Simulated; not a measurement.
# CdAs2N6, relaxed, part 2 of 2

Aim: in CdAs2N6, a structure type of another compound, with these elements put in, relax cell and atoms, then read levels, charges and fields where it ends.

DFT, r2SCAN, no spin polarisation, plane waves, PAW. Relaxing cell and atoms. The steps go on from the part before.

**7. What came out**

This closing draws on all 2 parts.

| quantity | value |
| --- | --- |
| moves | 14 |
| energy gained | 795.8 meV/atom |
| largest move | 0.56 Å (N) |
| space group (0.01 Å), before / after | P-31m / P-31m |
| cell | a = 5.449 Å, b = 5.449 Å, c = 3.632 Å, α = 90.00°, β = 90.00°, γ = 120.00° |
| volume | 10.38 Å³/atom (-6.5 %) |
| pressure at the end | 0.01 GPa |
| formation energy (elements from separate runs) | 0.89 eV/atom |
| character | metal |
| density of states, mean within 0.25 eV of the Fermi level | 0.71 per eV per cell |
| Bader charges | Cd +1.05, As +1.98, N -0.84 e |

**Reading.** The volume shrank by 6.5 %, and the largest move of an atom is 0.56 Å apart from the change of the cell; the energy fell by 795.8 meV per atom. The shape changed more than that tells: the edges moved by +12, +12, -26 %. With 12 symmetry operations imposed, the end may be a saddle point towards distortions that break them. Set against separate runs on the elements (Cd hcp, As grey arsenic (A7), N2 molecule), it forms at 0.89 eV per atom, so at this geometry it is not bound against them. By Bader's partition As gives up most (+1.98 e) and N takes most (-0.84 e).

Limits of this run: the k mesh is coarse for a cell without a gap; wide smearing.

Cost: the run behind this (9 atoms in its input) needed 2.5 min on 2 threads of Intel Xeon Platinum 8488C (Sapphire Rapids), with a peak memory of 0.79 GiB. Launch command: `dft run input.yaml --threads 2 --pin off --max-ram 2560MiB --backend cpu --events-out ev --progress --plain --runs-dir out`. The host was shared, and the program was a development build.
